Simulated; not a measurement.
# Hf4N: a trial structure relaxed, part 2 of 4

The task: take a trial cell of Hf4N to zero force and stress.

DFT PBE, scalar-relativistic, plane waves, PAW. The steps go on from the part before.

## Step 3: Rough relaxation on the coarse mesh

input.yaml reads:

```yaml
crystal:
  lattice:
    - [0.0, 3.56042797, 3.56042797]
    - [3.56042797, 0.0, 3.56042797]
    - [3.56042797, 3.56042797, 0.0]
  atoms:
    - { symbol: Hf, position: [0.11006823, 0.11006823, 0.11006823] }
    - { symbol: Hf, position: [0.11006823, 0.11006823, 0.6697953] }
    - { symbol: Hf, position: [0.11006823, 0.6697953, 0.11006823] }
    - { symbol: Hf, position: [0.6697953, 0.11006823, 0.11006823] }
    - { symbol: "N", position: [0.25, 0.25, 0.25] }
basis:
  ecutwfc: 420
kpoints:
  mp_grid: { grid: [4, 4, 4] }
hamiltonian:
  xc: pbe
scf:
  occupations: { method: gaussian, width: 0.1 }
  lower_state_search: "off"
output:
  forces: true
  stress: true
  eigenvalues: true
relax:
  adjacent_minimum: "off"
  f_tol: 0.04
  max_steps: 70
  cell: { stress_tol: 0.4 }
```

Run with:

```sh
dft run input.yaml --threads 1 --pin off --max-ram 2560MiB --backend cpu --events-out ev --progress --plain --runs-dir out
```

Output:

```text
Warning: RAYON_NUM_THREADS=1 ignored (pool sized by the plan → 1); use --threads N
Engine: dft, x86_64-unknown-linux-gnu
Pseudopotentials: kind: paw
Pseudopotential: Hf, paw, valence charge 26, recommended cutoff 420 eV (normal), Hf.paw
Pseudopotential: N, paw, valence charge 5, recommended cutoff 420 eV (normal), N.paw
Functional definition: PBE
  parameter kappa = 0.804
  parameter beta = 0.06672455060314922
  exchange = pbe_x(kappa = kappa, mu = beta*pi^2/3)
  correlation = pbe_c(beta = beta)
Crystal: 5 atoms, lattice volume = 90.269 Å³
Basis set: ecut = 420 eV, 1807 PW (Γ), exchange–correlation on 72×72×72 points (8 copies of the dense FFT grid, shifted against one another)
Bands: 66, of which v1, the nominal top of the filled ones, is band 55 counted from 1 (54 counted from 0)
Symmetry: 24 space group operations
Space group: F-43m (ITA 216), of the structure as read, at distance tolerance 4.5e-5 Å
k-points: 8 of 64 (time reversal used)
Non-local potential: Hf, projectors of the file, l = 0: 3, l = 1: 2, l = 2: 2, l = 3: 3
Non-local potential: N, projectors of the file, l = 0: 2, l = 1: 2, l = 2: 1
PAW form: soft (Blöchl's): semilocal exchange-correlation on the pseudo side does not see the compensation charge
PAW one-centre angular grid: Hf, 590 points (default); XC on 64 Gauss nodes
PAW one-centre angular grid: N, 110 points (default); XC on 64 Gauss nodes
Initial density: superposition of atomic densities (neutral atoms: chi_scale 0, normalization atom), corrected by the library's trained network
Initial wavefunctions: pseudopotential atomic-orbital guess
Functional: x = pbe(κ = 0.804, μ = 0.2195149727645171), c = pbe(β = 0.06672455060314922)
SCF iter   1: F=—  HF=-63244.477686 eV  |F-HF|=—  |Δ(HF+E_count)|=         —  Δρ=4.37e-2  dr2=2.67e0  ethr=1.77e-3  ⟨swp⟩=6.4  Hψ=2014  notcnv=0  defer=2
preconditioner: auto → LDOS  [metal: Δε(μ)=0.079 eV  Ē_g=18.266 eV  σ=0.100 eV  W_gap=0.41  n_scr=26 (ndim 8)  ℏωp=39.3 eV  f_vac=0.132  D(μ)=4.71/eV (n_scr^D=58)  β→1.0]
SCF iter   2: F=—  HF=-63243.988391 eV  |F-HF|=—  |Δ(HF+E_count)|=   4.89e-1  Δρ=2.41e-2  dr2=6.50e-1  ethr=1.77e-3  ⟨swp⟩=3.1  Hψ=1099  notcnv=0  defer=40
SCF iter   3: F=—  HF=-63243.873262 eV  |F-HF|=—  |Δ(HF+E_count)|=   1.15e-1  Δρ=7.08e-3  dr2=6.39e-2  ethr=5.96e-4  ⟨swp⟩=3.0  Hψ=992  notcnv=0  defer=40
SCF iter   4: F=—  HF=-63243.857352 eV  |F-HF|=—  |Δ(HF+E_count)|=   1.59e-2  Δρ=1.79e-3  dr2=3.12e-3  ethr=5.86e-5  ⟨swp⟩=2.1  Hψ=949  notcnv=0  defer=40
SCF iter   5: F=—  HF=-63243.856725 eV  |F-HF|=—  |Δ(HF+E_count)|=   6.27e-4  Δρ=8.42e-4  dr2=6.52e-4  ethr=2.87e-6  ⟨swp⟩=2.4  Hψ=935  notcnv=0  defer=40
SCF iter   6: F=—  HF=-63243.856540 eV  |F-HF|=—  |Δ(HF+E_count)|=   1.84e-4  Δρ=2.56e-4  dr2=5.64e-5  ethr=5.98e-7  ⟨swp⟩=2.0  Hψ=917  notcnv=0  defer=40
SCF iter   7: F=—  HF=-63243.856597 eV  |F-HF|=—  |Δ(HF+E_count)|=   5.65e-5  Δρ=6.26e-5  dr2=4.92e-6  ethr=5.17e-8  ⟨swp⟩=2.1  Hψ=663  notcnv=0  defer=40
SCF iter   8: F=—  HF=-63243.856599 eV  |F-HF|=—  |Δ(HF+E_count)|=   1.89e-6  Δρ=1.23e-5  dr2=1.94e-7  ethr=4.51e-9  ⟨swp⟩=2.1  Hψ=697  notcnv=0  defer=40
SCF iter   9: F=-63243.856599 eV  HF=-63243.856599 eV  |F-HF|=1.29e-9  |Δ(HF+E_count)|=   8.55e-8  Δρ=2.50e-6  dr2=6.04e-9  ethr=9.17e-11  ⟨swp⟩=13.1  Hψ=3031  notcnv=0
SCF 1 converged in 9 iterations: F = -63243.856599 eV  dr2 = 6.04e-9
relax step   1: F+E_penalty+E_count = -63243.85659898 eV  Δ(F+E_penalty+E_count) = +0.000e0 eV  max|allowed force component| = 1.765e0 eV/Å  Δτ_max = 0.0000 Å  P = +108.779 GPa  Ω = 90.269 Å³  (9 SCF iters, dr2 threshold 1.00e-7 eV, accepted)
Crystal: 5 atoms, lattice volume = 104.125 Å³
Basis set: ecut = 420 eV, 2085 PW (Γ), exchange–correlation on 72×72×72 points (8 copies of the dense FFT grid, shifted against one another)
Initial density: handed on by an earlier stage of this run
Initial wavefunctions: those handed on with the density
iter 1 solved again at ethr=1.71e-3 eV; its pass at ethr=3.10e-3 eV (dr2=1.86e0 eV) is discarded
SCF iter   1: F=—  HF=-63251.710001 eV  |F-HF|=—  |Δ(HF+E_count)|=         —  Δρ=2.73e-2  dr2=1.87e0  ethr=1.71e-3  ⟨swp⟩=1.4  Hψ=2791  notcnv=0
preconditioner: auto → LDOS  [insulator: Δε(μ)=0.138 eV  Ē_g=17.346 eV  σ=0.100 eV  W_gap=0.66  n_scr=26 (ndim 8)  ℏωp=36.6 eV  f_vac=0.198  D(μ)=3.26/eV (n_scr^D=14)  ε∞_Penn≈5.4  β→1.0]
SCF iter   2: F=—  HF=-63251.547651 eV  |F-HF|=—  |Δ(HF+E_count)|=   1.62e-1  Δρ=2.75e-2  dr2=1.20e0  ethr=1.71e-3  ⟨swp⟩=4.0  Hψ=1153  notcnv=0
SCF iter   3: F=—  HF=-63251.186932 eV  |F-HF|=—  |Δ(HF+E_count)|=   3.61e-1  Δρ=3.63e-3  dr2=2.31e-2  ethr=1.10e-3  ⟨swp⟩=3.0  Hψ=1107  notcnv=0  defer=36
SCF iter   4: F=—  HF=-63251.184096 eV  |F-HF|=—  |Δ(HF+E_count)|=   2.84e-3  Δρ=1.31e-3  dr2=2.83e-3  ethr=2.12e-5  ⟨swp⟩=2.0  Hψ=973  notcnv=0  defer=36
SCF iter   5: F=—  HF=-63251.183737 eV  |F-HF|=—  |Δ(HF+E_count)|=   3.59e-4  Δρ=3.55e-4  dr2=1.02e-4  ethr=2.59e-6  ⟨swp⟩=2.0  Hψ=885  notcnv=0  defer=36
SCF iter   6: F=—  HF=-63251.183730 eV  |F-HF|=—  |Δ(HF+E_count)|=   6.90e-6  Δρ=1.36e-4  dr2=2.23e-5  ethr=9.35e-8  ⟨swp⟩=2.0  Hψ=930  notcnv=0  defer=36
SCF iter   7: F=—  HF=-63251.183716 eV  |F-HF|=—  |Δ(HF+E_count)|=   1.41e-5  Δρ=5.93e-5  dr2=3.14e-6  ethr=2.04e-8  ⟨swp⟩=2.0  Hψ=929  notcnv=0  defer=36
SCF iter   8: F=-63251.183719 eV  HF=-63251.183719 eV  |F-HF|=1.83e-7  |Δ(HF+E_count)|=   3.59e-6  Δρ=1.92e-5  dr2=4.06e-7  ethr=4.59e-10  ⟨swp⟩=11.0  Hψ=2808  notcnv=0
the search or the solves at the SCF's close seem to have found levels that the self-consistency loop had missed (the run counts 1). By its estimate they hold under 1e-12 electrons; where the run keeps them, the occupations were computed again with them
SCF 2 converged in 8 iterations: F = -63251.183719 eV  dr2 = 4.06e-7
relax step   2: F+E_penalty+E_count = -63251.18371924 eV  Δ(F+E_penalty+E_count) = -7.327e0 eV  max|allowed force component| = 2.312e-1 eV/Å  Δτ_max = 0.0219 Å  P = +63.796 GPa  Ω = 104.125 Å³  energy of the carried Pulay correction = -4.794e-2 eV  (8 SCF iters, dr2 threshold 5.00e-7 eV, accepted)
Crystal: 5 atoms, lattice volume = 119.330 Å³
Basis set: ecut = 420 eV, 2277 PW (Γ), exchange–correlation on 72×72×72 points (8 copies of the dense FFT grid, shifted against one another)
iter 1 solved again at ethr=1.09e-3 eV; its pass at ethr=3.10e-3 eV (dr2=1.18e0 eV) is discarded
SCF iter   1: F=—  HF=-63256.123351 eV  |F-HF|=—  |Δ(HF+E_count)|=         —  Δρ=2.24e-2  dr2=1.19e0  ethr=1.09e-3  ⟨swp⟩=1.2  Hψ=2692  notcnv=0
preconditioner: auto → LDOS  [metal: Δε(μ)=0.071 eV  Ē_g=16.942 eV  σ=0.100 eV  W_gap=0.35  n_scr=50 (ndim 8)  ℏωp=34.2 eV  f_vac=0.222  D(μ)=6.21/eV (n_scr^D=58)  β→1.0]
SCF iter   2: F=—  HF=-63255.963253 eV  |F-HF|=—  |Δ(HF+E_count)|=   1.60e-1  Δρ=2.17e-2  dr2=6.51e-1  ethr=1.09e-3  ⟨swp⟩=3.6  Hψ=1123  notcnv=0
SCF iter   3: F=—  HF=-63255.803011 eV  |F-HF|=—  |Δ(HF+E_count)|=   1.60e-1  Δρ=3.18e-3  dr2=2.97e-2  ethr=5.97e-4  ⟨swp⟩=3.0  Hψ=1095  notcnv=0  defer=33
SCF iter   4: F=—  HF=-63255.798457 eV  |F-HF|=—  |Δ(HF+E_count)|=   4.55e-3  Δρ=1.32e-3  dr2=2.98e-3  ethr=2.72e-5  ⟨swp⟩=2.0  Hψ=876  notcnv=0  defer=33
SCF iter   5: F=—  HF=-63255.798158 eV  |F-HF|=—  |Δ(HF+E_count)|=   2.99e-4  Δρ=6.06e-4  dr2=6.02e-4  ethr=2.74e-6  ⟨swp⟩=2.0  Hψ=925  notcnv=0  defer=33
SCF iter   6: F=—  HF=-63255.798063 eV  |F-HF|=—  |Δ(HF+E_count)|=   9.51e-5  Δρ=1.44e-4  dr2=2.25e-5  ethr=5.52e-7  ⟨swp⟩=2.0  Hψ=803  notcnv=0  defer=33
SCF iter   7: F=—  HF=-63255.797963 eV  |F-HF|=—  |Δ(HF+E_count)|=   1.00e-4  Δρ=5.64e-5  dr2=4.19e-6  ethr=2.06e-8  ⟨swp⟩=2.0  Hψ=936  notcnv=0  defer=33
SCF iter   8: F=-63255.797961 eV  HF=-63255.797961 eV  |F-HF|=2.28e-7  |Δ(HF+E_count)|=   1.82e-6  Δρ=1.90e-5  dr2=2.95e-7  ethr=4.59e-10  ⟨swp⟩=8.9  Hψ=2835  notcnv=0
SCF 3 converged in 8 iterations: F = -63255.797961 eV  dr2 = 2.95e-7
relax step   3: F+E_penalty+E_count = -63255.79796057 eV  Δ(F+E_penalty+E_count) = -4.614e0 eV  max|allowed force component| = 5.318e-1 eV/Å  Δτ_max = 0.0064 Å  P = +36.643 GPa  Ω = 119.330 Å³  energy of the carried Pulay correction = -9.333e-2 eV  (8 SCF iters, dr2 threshold 5.00e-7 eV, accepted)
[... from here on, the SCF cycles and remarks between the steps are left out ...]
relax step   4: F+E_penalty+E_count = -63258.86582815 eV  Δ(F+E_penalty+E_count) = -3.068e0 eV  max|allowed force component| = 9.031e-1 eV/Å  Δτ_max = 0.0170 Å  P = +22.512 GPa  Ω = 135.946 Å³  energy of the carried Pulay correction = -1.361e-1 eV  (8 SCF iters, dr2 threshold 5.00e-7 eV, accepted)
relax step   5: F+E_penalty+E_count = -63260.66470639 eV  Δ(F+E_penalty+E_count) = -1.799e0 eV  max|allowed force component| = 6.595e-1 eV/Å  Δτ_max = 0.0534 Å  P = +7.898 GPa  Ω = 154.524 Å³  energy of the carried Pulay correction = -1.773e-1 eV  (8 SCF iters, dr2 threshold 5.00e-7 eV, accepted)
relax step   6: F+E_penalty+E_count = -63260.87201502 eV  Δ(F+E_penalty+E_count) = -2.073e-1 eV  max|allowed force component| = 4.212e-1 eV/Å  Δτ_max = 0.0015 Å  P = +0.175 GPa  Ω = 163.245 Å³  energy of the carried Pulay correction = -1.946e-1 eV  (7 SCF iters, dr2 threshold 5.00e-7 eV, accepted)
relax step   7: F+E_penalty+E_count = -63260.89374590 eV  Δ(F+E_penalty+E_count) = -2.173e-2 eV  max|allowed force component| = 1.278e-1 eV/Å  Δτ_max = 0.0094 Å  P = +0.043 GPa  Ω = 163.185 Å³  energy of the carried Pulay correction = -1.945e-1 eV  (6 SCF iters, dr2 threshold 5.00e-7 eV, accepted)
relax step   8: F+E_penalty+E_count = -63260.89612301 eV  Δ(F+E_penalty+E_count) = -2.377e-3 eV  max|allowed force component| = 8.695e-4 eV/Å  Δτ_max = 0.0041 Å  P = +0.054 GPa  Ω = 163.097 Å³  energy of the carried Pulay correction = -1.943e-1 eV  (5 SCF iters, dr2 threshold 5.00e-7 eV, accepted)
relax step   9: F+E_penalty+E_count = -63262.15634503 eV  Δ(F+E_penalty+E_count) = -1.260e0 eV  max|allowed force component| = 6.908e-2 eV/Å  Δτ_max = 0.0000 Å  P = +9.520 GPa  Ω = 163.097 Å³  stress off target by 9.52e0 GPa  SCF on the basis re-selected at this cell (its energy is not comparable with the rows above)  (9 SCF iters)
relax step  10: F+E_penalty+E_count = -63262.66288299 eV  Δ(F+E_penalty+E_count) = -5.065e-1 eV  max|allowed force component| = 2.222e-2 eV/Å  Δτ_max = 0.0064 Å  P = +4.566 GPa  Ω = 174.940 Å³  energy of the carried Pulay correction = -7.633e-3 eV  (8 SCF iters, dr2 threshold 5.00e-7 eV, accepted)
relax step  11: F+E_penalty+E_count = -63262.80751642 eV  Δ(F+E_penalty+E_count) = -1.446e-1 eV  max|allowed force component| = 1.598e-1 eV/Å  Δτ_max = 0.0118 Å  P = -1.315 GPa  Ω = 194.433 Å³  energy of the carried Pulay correction = -2.707e-2 eV  (7 SCF iters, dr2 threshold 5.00e-7 eV, accepted)
relax step  12: F+E_penalty+E_count = -63262.84146916 eV  Δ(F+E_penalty+E_count) = -3.395e-2 eV  max|allowed force component| = 5.515e-2 eV/Å  Δτ_max = 0.0072 Å  P = -0.056 GPa  Ω = 189.483 Å³  energy of the carried Pulay correction = -2.170e-2 eV  (7 SCF iters, dr2 threshold 5.00e-7 eV, accepted)
relax step  13: F+E_penalty+E_count = -63262.84244810 eV  Δ(F+E_penalty+E_count) = -9.789e-4 eV  max|allowed force component| = 1.131e-2 eV/Å  Δτ_max = 0.0036 Å  P = -0.014 GPa  Ω = 189.271 Å³  energy of the carried Pulay correction = -2.147e-2 eV  (6 SCF iters, dr2 threshold 1.90e-7 eV, accepted)
iter 1 solved again at ethr=1.59e-7 eV; its pass at ethr=3.10e-3 eV (dr2=1.74e-4 eV) is discarded
SCF iter   1: F=—  HF=-63262.865079 eV  |F-HF|=—  |Δ(HF+E_count)|=         —  Δρ=4.71e-4  dr2=8.99e-5  ethr=1.59e-7  ⟨swp⟩=4.0  Hψ=3099  notcnv=0
preconditioner: auto → LDOS  [metal: Δε(μ)=0.072 eV  Ē_g=16.594 eV  σ=0.100 eV  W_gap=0.37  n_scr=58 (ndim 8)  ℏωp=27.1 eV  f_vac=0.276  D(μ)=11.98/eV (n_scr^D=136)  β→1.0]
SCF iter   2: F=—  HF=-63262.865236 eV  |F-HF|=—  |Δ(HF+E_count)|=   1.57e-4  Δρ=1.92e-4  dr2=5.36e-5  ethr=8.25e-8  ⟨swp⟩=3.0  Hψ=987  notcnv=0
SCF iter   3: F=—  HF=-63262.865216 eV  |F-HF|=—  |Δ(HF+E_count)|=   2.03e-5  Δρ=5.15e-5  dr2=2.78e-6  ethr=4.92e-8  ⟨swp⟩=2.0  Hψ=967  notcnv=0
SCF iter   4: F=—  HF=-63262.865311 eV  |F-HF|=—  |Δ(HF+E_count)|=   9.48e-5  Δρ=1.42e-5  dr2=1.78e-7  ethr=2.55e-9  ⟨swp⟩=2.0  Hψ=967  notcnv=0
SCF iter   5: F=—  HF=-63262.865311 eV  |F-HF|=—  |Δ(HF+E_count)|=   1.39e-7  Δρ=4.08e-6  dr2=2.93e-8  ethr=1.63e-10  ⟨swp⟩=2.0  Hψ=838  notcnv=0
SCF iter   6: F=—  HF=-63262.865311 eV  |F-HF|=—  |Δ(HF+E_count)|=   7.62e-9  Δρ=1.19e-6  dr2=6.73e-9  ethr=2.69e-11  ⟨swp⟩=2.0  Hψ=887  notcnv=0
SCF iter   7: F=-63262.865311 eV  HF=-63262.865311 eV  |F-HF|=1.46e-11  |Δ(HF+E_count)|=  9.02e-10  Δρ=3.85e-7  dr2=3.22e-10  ethr=2.94e-12  ⟨swp⟩=4.8  Hψ=1905  notcnv=0
SCF 14 converged in 7 iterations: F = -63262.865311 eV  dr2 = 3.22e-10
relax step  14: F+E_penalty+E_count = -63262.86531111 eV  Δ(F+E_penalty+E_count) = -2.286e-2 eV  max|allowed force component| = 8.487e-3 eV/Å  Δτ_max = 0.0000 Å  P = +0.021 GPa  Ω = 189.271 Å³  stress off target by 2.07e-2 GPa  SCF on the basis re-selected at this cell (its energy is not comparable with the rows above)  (7 SCF iters)
basis re-selected at this cell: Δ(F+E_penalty+E_count) = -2.286e-2 eV, ΔP = +0.034 GPa vs the last step (what re-selecting the basis moved, of the pressure what is left beyond the Pulay correction that the steps carried, after the strain that the cell walked since its last selection, with what the two solves' SCF thresholds leave and, on support functions, any second-order correction that the steps lacked; it is no measure of the basis error at this ecutwfc). This SCF's stress stands 2.07e-2 GPa from its target on what of the cell is left free (relax.cell.stress_tol is 4.00e-1 GPa) and its largest allowed force component is 8.49e-3 eV/Å (relax.f_tol is 4.00e-2 eV/Å): within both
SCF converged after 7 iterations
Free energy (F): -63262.865311 eV
Harris-Foulkes:  -63262.865311 eV  (|F-HF|=1.46e-11)
Internal energy: -63262.805447 eV  (E = F + TS)
E sigma→0 (E₀):  -63262.835379 eV
Entropy (-TS):   -0.059865 eV (-11.973 meV/atom)
Fermi energy:    7.911947 eV
--- Per-component energies (eV) ---
  E_band       = -1151.290012
  E_kinetic    = 1816.051321
  E_local      = -32936.661739  (includes V_loc(G=0)·N_el)
  E_nonlocal   = -4930.714524
  E_hartree    = 15179.863120
  E_xc         = -1251.420764
  E_vxc        = -1128.520203  (∫ρ·V_xc dr)
  E_paw        = -27838.111148  (= ΣΔE_a)
  E_vpaw       = 5668.830552  (= ΣTr[D̂ρ^β])
  E_aug_tail   = 0.000089  (compensation charges beyond the density's cutoff)
  E_ewald      = -13301.811802
  E_smearing   = -0.059865  (= −TS)
  E_closure    = 0.000000  (closes the sum)
  Σ components = -63262.865311   (vs F -63262.865311, Δ=0.00e0)
--- Forces (eV/Å), atoms counted from 1 ---
  atom   1  Hf     0.00848667     0.00848667     0.00848667
  atom   2  Hf    -0.00848667    -0.00848667     0.00848667
  atom   3  Hf    -0.00848667     0.00848667    -0.00848667
  atom   4  Hf     0.00848667    -0.00848667    -0.00848667
  atom   5  N      0.00000000    -0.00000000    -0.00000000
  max |Σ_I F_I| component: 6.07e-17 eV/Å
--- Stress (GPa, compression-positive) ---
        0.020742      -0.000000       0.000000
       -0.000000       0.020742      -0.000000
        0.000000      -0.000000       0.020742
  P = ⅓ Tr σ = 0.0207 GPa (0.207 kbar)
--- Band table (eV; the first three rows and the last of 8) ---
  k-point 0: bands = ["-54.5802", "-54.5373", "-54.5373", "-54.5373", "-23.5717", "-23.4197", "-23.4197", "-23.4197", "-23.3767", "-23.3767", "-23.1603", "-23.1603", "-23.1603", "-22.8275", "-22.8275", "-22.8275", "-7.1913", "-4.6290", "-4.6233", "-4.6233", "-4.6233", "-4.6179", "-4.6179", "-4.6179", "-4.6115", "-4.5118", "-4.5118", "-4.5118", "-4.5016", "-4.5016", "-4.4771", "-4.4771", "-4.4771", "-4.4505", "-4.4505", "-4.4505", "-4.4260", "-4.4260", "-4.3924", "-4.3924", "-4.3924", "-4.3873", "-4.3873", "-4.3873", "-4.3163", "2.7301", "2.7301", "2.7301", "4.2643", "7.3417", "7.4178", "7.4178", "7.4178", "7.6386", "7.6386", "8.0446", "8.0446", "8.0446", "10.5258", "10.5258", "10.5258", "10.9283", "10.9283", "10.9496", "10.9496", "10.9496"]
  k-point 1: bands = ["-54.5774", "-54.5401", "-54.5373", "-54.5373", "-23.5152", "-23.4056", "-23.4056", "-23.4003", "-23.3637", "-23.3637", "-23.1816", "-23.1816", "-23.1603", "-22.9135", "-22.8349", "-22.8349", "-7.1397", "-4.6281", "-4.6233", "-4.6233", "-4.6223", "-4.6186", "-4.6178", "-4.6178", "-4.6123", "-4.5118", "-4.5092", "-4.5092", "-4.5004", "-4.5004", "-4.4802", "-4.4802", "-4.4772", "-4.4520", "-4.4459", "-4.4459", "-4.4260", "-4.4260", "-4.4084", "-4.3986", "-4.3986", "-4.3891", "-4.3891", "-4.3873", "-4.2894", "2.5685", "2.8280", "2.8280", "4.7164", "6.9873", "7.3466", "7.4619", "7.4619", "7.8488", "7.8488", "7.9329", "8.0554", "8.0554", "9.7810", "9.8073", "9.8073", "10.3581", "10.3581", "10.9006", "11.1014", "11.1014"]
  k-point 2: bands = ["-54.5742", "-54.5433", "-54.5373", "-54.5373", "-23.4739", "-23.3982", "-23.3982", "-23.3342", "-23.3342", "-23.3287", "-23.2128", "-23.2128", "-23.1603", "-23.0366", "-22.8422", "-22.8422", "-7.0877", "-4.6271", "-4.6233", "-4.6233", "-4.6212", "-4.6195", "-4.6177", "-4.6177", "-4.6134", "-4.5118", "-4.5065", "-4.5065", "-4.4983", "-4.4983", "-4.4845", "-4.4845", "-4.4773", "-4.4540", "-4.4398", "-4.4398", "-4.4244", "-4.4244", "-4.4191", "-4.4091", "-4.4091", "-4.3896", "-4.3896", "-4.3873", "-4.2668", "2.4317", "2.9315", "2.9315", "5.4508", "6.2957", "7.2499", "7.3916", "7.3916", "7.8120", "8.0773", "8.0773", "8.5639", "8.5639", "8.9941", "8.9941", "9.3856", "9.6953", "9.6953", "10.8533", "11.0591", "11.0591"]
  k-point 7: bands = ["-54.5716", "-54.5460", "-54.5373", "-54.5373", "-23.3944", "-23.3857", "-23.3718", "-23.3645", "-23.3418", "-23.3036", "-23.2166", "-23.1998", "-23.1827", "-23.0976", "-22.8627", "-22.8617", "-7.0525", "-4.6261", "-4.6232", "-4.6232", "-4.6204", "-4.6203", "-4.6176", "-4.6176", "-4.6142", "-4.5092", "-4.5077", "-4.5040", "-4.4983", "-4.4972", "-4.4858", "-4.4835", "-4.4812", "-4.4466", "-4.4429", "-4.4417", "-4.4274", "-4.4211", "-4.4184", "-4.4184", "-4.3992", "-4.3977", "-4.3950", "-4.3902", "-4.2513", "2.2801", "3.0124", "3.0880", "6.1330", "6.4141", "6.8333", "7.1678", "7.5471", "7.7007", "7.7670", "8.3253", "8.5155", "8.5381", "8.5658", "8.6834", "9.3083", "9.7975", "9.9846", "10.3226", "10.8745", "10.9903"]
--- Relaxed structure (12 steps of the walk, 12 accepted, 2 SCFs on fresh bases) ---
  F+E_penalty+E_count = -63262.86531111 eV   max|allowed force component| = 8.487e-3 eV/Å   (the final SCF, on the basis selected at the relaxed cell)
  cell:  # Å, volume = 189.2707 Å³
    - [8.269564022821486e-34, 4.557057020605349, 4.557057020605349]
    - [4.557057020605349, 3.8200796898322615e-33, 4.557057020605349]
    - [4.557057020605349, 4.557057020605349, 1.8982205849030313e-33]
  atoms:
    - { symbol: Hf, position: [0.11745439533341256, 0.11745439533341256, 0.11745439533341256] }
    - { symbol: Hf, position: [0.11745439533341256, 0.11745439533341256, 0.6476368139997624] }
    - { symbol: Hf, position: [0.11745439533341256, 0.6476368139997624, 0.11745439533341256] }
    - { symbol: Hf, position: [0.6476368139997624, 0.11745439533341256, 0.11745439533341256] }
    - { symbol: N, position: [0.24999999999999997, 0.24999999999999997, 0.24999999999999997] }
```

Run time: 65 s. Hardware: 1 thread of Intel Xeon Platinum 8488C (Sapphire Rapids), shared host; peak memory 0.5 GiB.

The steps of the relaxation:

```csv
step,E - E(step 1) (eV/cell),largest force component (eV/Å),pressure (GPa),volume (Å³)
1,0.0000,1.7648,108.78,90.27
2,-7.3271,0.2312,63.80,104.12
3,-11.9414,0.5318,36.64,119.33
4,-15.0092,0.9031,22.51,135.95
5,-16.8081,0.6595,7.90,154.52
6,-17.0154,0.4212,0.18,163.25
7,-17.0371,0.1278,0.04,163.18
8,-17.0395,0.0009,0.05,163.10
9,-18.2997,0.0691,9.52,163.10
10,-18.8063,0.0222,4.57,174.94
11,-18.9509,0.1598,-1.32,194.43
12,-18.9849,0.0551,-0.06,189.48
13,-18.9858,0.0113,-0.01,189.27
14,-19.0087,0.0085,0.02,189.27
```

Step 1 is the start. Steps 9, 14 each repeat the geometry before them on a plane-wave basis chosen anew, so the energy can jump there without any move.

Lengths and angles in the start's conventional setting:

|  | before | after | change |
| --- | --- | --- | --- |
| a (Å) | 7.121 | 9.114 | +28.0 % |
| b (Å) | 7.121 | 9.114 | +28.0 % |
| c (Å) | 7.121 | 9.114 | +28.0 % |
| volume (Å³/atom) | 18.05 | 37.85 | +109.7 % |
| shortest distance (Å) | 1.726 | 2.092 | +21.2 % |
| space group (0.01 Å) | F-43m | F-43m | same |

The run keeps the 24 symmetry operations of the start, so it could not have lowered the symmetry.

[end of part 2 of 4]
